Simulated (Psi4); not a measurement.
**HF/3-21G run of C2H4ClI (1-chloro-2-iodoethane)**

What is the energy change on altering one bond length of C2H4ClI (1-chloro-2-iodoethane) at HF/3-21G? Input form: a QCSchema input.

Program for the calculation: Psi4 1.11.

4 further runs of the same task are left out: 4 set aside as unsound or not needed. Runs told in other sessions of the task aren't counted.

### 1 The system as given

C2H4ClI has 8 atoms, charge 0, and is taken as a singlet. As SMILES, `ClCCI`. The shape is that of a PBE0-D4/def2-TZVP optimisation. This is one conformer, not always the lowest.

Bond lengths: Cl1–C2 1.788 Å, C2–C3 1.502 Å, C3–I4 2.143 Å, C2–H5 1.088 Å, C2–H6 1.088 Å, C3–H7 1.087 Å, C3–H8 1.087 Å. Some angles: Cl1–C2–C3 109.1°, C2–C3–I4 109.5°, Cl1–C2–H5 107.2°, Cl1–C2–H6 107.2°, C3–C2–H5 111.9°, C3–C2–H6 111.9°, C2–C3–H7 112.2°, C2–C3–H8 112.2°, I4–C3–H7 106.3°, I4–C3–H8 106.3°.

### 2 A single-point energy at HF/3-21G

File job.json:

```json
{
 "schema_name": "qcschema_input",
 "schema_version": 1,
 "molecule": {
  "schema_name": "qcschema_molecule",
  "schema_version": 2,
  "symbols": ["Cl", "C", "C", "I", "H", "H", "H", "H"],
  "geometry": [3.8225947, -1.5111195, -0.62965674, 1.30810622, 0.629241, 0.09006435, -1.16958929, -0.73848607, -0.12740534, -4.19936829, 1.80782539, 0.73109724, 1.63315801, 1.32851526, 1.99672242, 1.44097286, 2.19147759, -1.24100204, -1.32154217, -2.28656861, 1.21407345, -1.51433203, -1.42088507, -2.03389333],
  "molecular_charge": 0,
  "molecular_multiplicity": 1,
  "fix_symmetry": "c1"
 },
 "driver": "energy",
 "model": {
  "method": "scf",
  "basis": "3-21G"
 },
 "keywords": {
  "puream": true,
  "e_convergence": 1e-09,
  "d_convergence": 1e-08,
  "scf_type": "pk",
  "scf_properties": ["LOWDIN_CHARGES", "DIPOLE", "WIBERG_LOWDIN_INDICES"]
 }
}
```

The run is started by

```bash
psi4 --qcschema job.json -n 1 --memory 2200MB
```

stdout:

```text
[...]
  Running in c1 symmetry.
[...]
  Nuclear repulsion =  371.626627939138359
[...]
  Multiplicity = 1
[...]
  Nalpha       = 43
  Nbeta        = 43
[...]
    Number of basis functions: 70
[...]
   @RHF iter   1: -7422.18176122874593   -1.48138e+00   3.89057e-03 DIIS/ADIIS
[...]
   @RHF iter  11: -7422.23340559652024    4.54747e-12   2.66288e-09 DIIS
[...]
    Orbital Energies [Eh]
    ---------------------
    Doubly Occupied:
       1A   -1170.008535     2A   -180.050619     3A   -168.293196
       4A   -168.292172     5A   -168.292136     6A   -104.100613
       7A    -37.821225     8A    -32.713053     9A    -32.709056
      10A    -32.708959    11A    -24.164095    12A    -24.162494
      13A    -24.162421    14A    -24.158456    15A    -24.158456
      16A    -11.265052    17A    -11.247930    18A    -10.496608
      19A     -7.960465    20A     -7.956056    21A     -7.955916
      22A     -7.250780    23A     -5.384287    24A     -5.372720
      25A     -5.372380    26A     -2.427483    27A     -2.422687
      28A     -2.422306    29A     -2.409723    30A     -2.409716
      31A     -1.173333    32A     -1.041699    33A     -0.887815
      34A     -0.813068    35A     -0.695342    36A     -0.610918
[...]
  @RHF Final Energy: -7422.23340559652024
   => Energetics <=
    Nuclear Repulsion Energy =            371.6266279391383591
    One-Electron Energy =              -10954.4902599721190199
    Two-Electron Energy =                3160.6302264364603616
    Total Energy =                      -7422.2334055965202424
[...]
 Multipole Moments:
 ------------------------------------------------------------------------------------
     Multipole            Electronic (a.u.)      Nuclear  (a.u.)        Total (a.u.)
 ------------------------------------------------------------------------------------
 L = 1.  Multiply by 2.5417464519 to convert [e a0] to [Debye]
 Dipole X            :        -23.6668712           23.4279612           -0.2389100
 Dipole Y            :         10.1572065          -10.0033655            0.1538410
 Dipole Z            :          4.1119738           -4.0567889            0.0551850
 Magnitude           :                                                    0.2894657
[...]
```

The result, in JSON:

```text
{
 "driver": "energy",
 "model": {
  "method": "scf",
  "basis": "3-21G"
 },
 "success": true,
 "return_result": -7422.23340559652,
 "properties": {
  "calcinfo_nbasis": 70,
  "calcinfo_nmo": 70,
  "calcinfo_nalpha": 43,
  "calcinfo_nbeta": 43,
  "calcinfo_natom": 8,
  "nuclear_repulsion_energy": 371.62662793913836,
  "return_energy": -7422.23340559652,
  "scf_one_electron_energy": -10954.490259972119,
  "scf_two_electron_energy": 3160.6302264364604,
  "scf_dipole_moment": [-0.2389099742719054, 0.15384099938818174, 0.055184960092448776],
  "scf_total_energy": -7422.23340559652,
  "scf_iterations": 11
 }
}
```

Wall time 2.7 s (1 thread of Intel Xeon Platinum 8223CL at 3.00GHz (Skylake/Cascade Lake), shared host); peak memory 0.23 GiB.

### 3 The distorted shape at the same level

File input.json:

```json
{
 "schema_name": "qcschema_input",
 "schema_version": 1,
 "molecule": {
  "schema_name": "qcschema_molecule",
  "schema_version": 2,
  "symbols": ["Cl", "C", "C", "I", "H", "H", "H", "H"],
  "geometry": [3.84538479, -1.27892696, -0.83086155, 1.33089632, 0.86143354, -0.11114046, -1.1467992, -0.50629353, -0.32861014, -4.17657819, 2.04001793, 0.52989243, 1.65594811, 1.5607078, 1.79551761, 1.46376296, 2.42367013, -1.44220685, -1.32154217, -2.28656861, 1.21407345, -1.49154193, -1.18869253, -2.23509814],
  "molecular_charge": 0,
  "molecular_multiplicity": 1,
  "fix_symmetry": "c1"
 },
 "driver": "energy",
 "model": {
  "method": "scf",
  "basis": "3-21G"
 },
 "keywords": {
  "puream": true,
  "e_convergence": 1e-09,
  "d_convergence": 1e-08,
  "scf_type": "pk",
  "scf_properties": ["LOWDIN_CHARGES", "MULLIKEN_CHARGES", "WIBERG_LOWDIN_INDICES"]
 }
}
```

The run is started by

```bash
psi4 --qcschema input.json -n 1 --memory 2200MB
```

stdout, cut to the lines that bear on the results:

```text
[...]
  Running in c1 symmetry.
[...]
  Nuclear repulsion =  370.653255705931429
[...]
  Multiplicity = 1
[...]
  Nalpha       = 43
  Nbeta        = 43
[...]
    Number of basis functions: 70
[...]
   @RHF iter   1: -7422.16410183399239   -1.56018e+00   3.93325e-03 DIIS/ADIIS
[...]
   @RHF iter  11: -7422.21813423028561   -4.54747e-12   3.84642e-09 DIIS
[...]
  @RHF Final Energy: -7422.21813423028561
   => Energetics <=
    Nuclear Repulsion Energy =            370.6532557059314286
    One-Electron Energy =              -10952.5803748347643705
    Two-Electron Energy =                3159.7089848985478966
    Total Energy =                      -7422.2181342302856137
[...]
 Multipole Moments:
 ------------------------------------------------------------------------------------
     Multipole            Electronic (a.u.)      Nuclear  (a.u.)        Total (a.u.)
 ------------------------------------------------------------------------------------
 L = 1.  Multiply by 2.5417464519 to convert [e a0] to [Debye]
 Dipole X            :        -23.6594661           23.4155726           -0.2438935
 Dipole Y            :         10.3031842          -10.1295848            0.1735994
 Dipole Z            :          4.0013616           -3.9474144            0.0539472
 Magnitude           :                                                    0.3041892
[...]
  Mulliken Charges: (a.u.)
   Center  Symbol    Alpha    Beta     Spin     Total
       1    CL     8.49603  8.49603  0.00000  0.00793
       2     C     3.30297  3.30297  0.00000 -0.60593
       3     C     3.35220  3.35220  0.00000 -0.70439
       4     I    26.41328 26.41328  0.00000  0.17343
       5     H     0.35346  0.35346  0.00000  0.29308
       6     H     0.35375  0.35375  0.00000  0.29250
       7     H     0.37580  0.37580  0.00000  0.24840
       8     H     0.35251  0.35251  0.00000  0.29499
   Total alpha = 43.00000, Total beta = 43.00000, Total charge =  0.00000
[...]
```

The result, in JSON:

```text
{
 "driver": "energy",
 "model": {
  "method": "scf",
  "basis": "3-21G"
 },
 "success": true,
 "return_result": -7422.218134230286,
 "properties": {
  "calcinfo_nbasis": 70,
  "calcinfo_nmo": 70,
  "calcinfo_nalpha": 43,
  "calcinfo_nbeta": 43,
  "calcinfo_natom": 8,
  "nuclear_repulsion_energy": 370.65325570593143,
  "return_energy": -7422.218134230286,
  "scf_one_electron_energy": -10952.580374834764,
  "scf_two_electron_energy": 3159.708984898548,
  "scf_dipole_moment": [-0.24389353367573463, 0.17359937223891642, 0.05394719961665784],
  "scf_total_energy": -7422.218134230286,
  "scf_iterations": 11
 }
}
```

Run time: 2.7 s. Hardware: 1 thread of Intel Xeon Platinum 8223CL at 3.00GHz (Skylake/Cascade Lake), shared host; peak memory 0.23 GiB.

### 4 Summary of results

Level: HF/3-21G.

```
                                                         quantity           value
                                        first shape: total energy  -7422.23341 Eh
                                       first shape: dipole moment          0.74 D
                                         first shape: HOMO energy       -10.03 eV
                                         first shape: LUMO energy         2.81 eV
                                       first shape: HOMO–LUMO gap        12.84 eV
                                    distorted shape: total energy  -7422.21813 Eh
                                   distorted shape: dipole moment          0.77 D
                                     distorted shape: HOMO energy        -9.99 eV
                                     distorted shape: LUMO energy         2.79 eV
                                   distorted shape: HOMO–LUMO gap        12.78 eV
energy change with the C3–H7 bond stretched from 1.087 to 1.250 Å        0.416 eV
```

In words: With the C3–H7 bond stretched from 1.087 to 1.250 Å the energy rises by 0.42 eV (9.6 kcal/mol). The first shape isn't relaxed at this level, so the change isn't measured from a minimum. Relativity is left out (first shape) although the molecule holds a heavy atom. Mulliken charges (distorted shape) run from -0.70 on C3 to +0.29 on H8; they depend strongly on the basis. Relativity is left out (distorted shape) although the molecule holds a heavy atom.
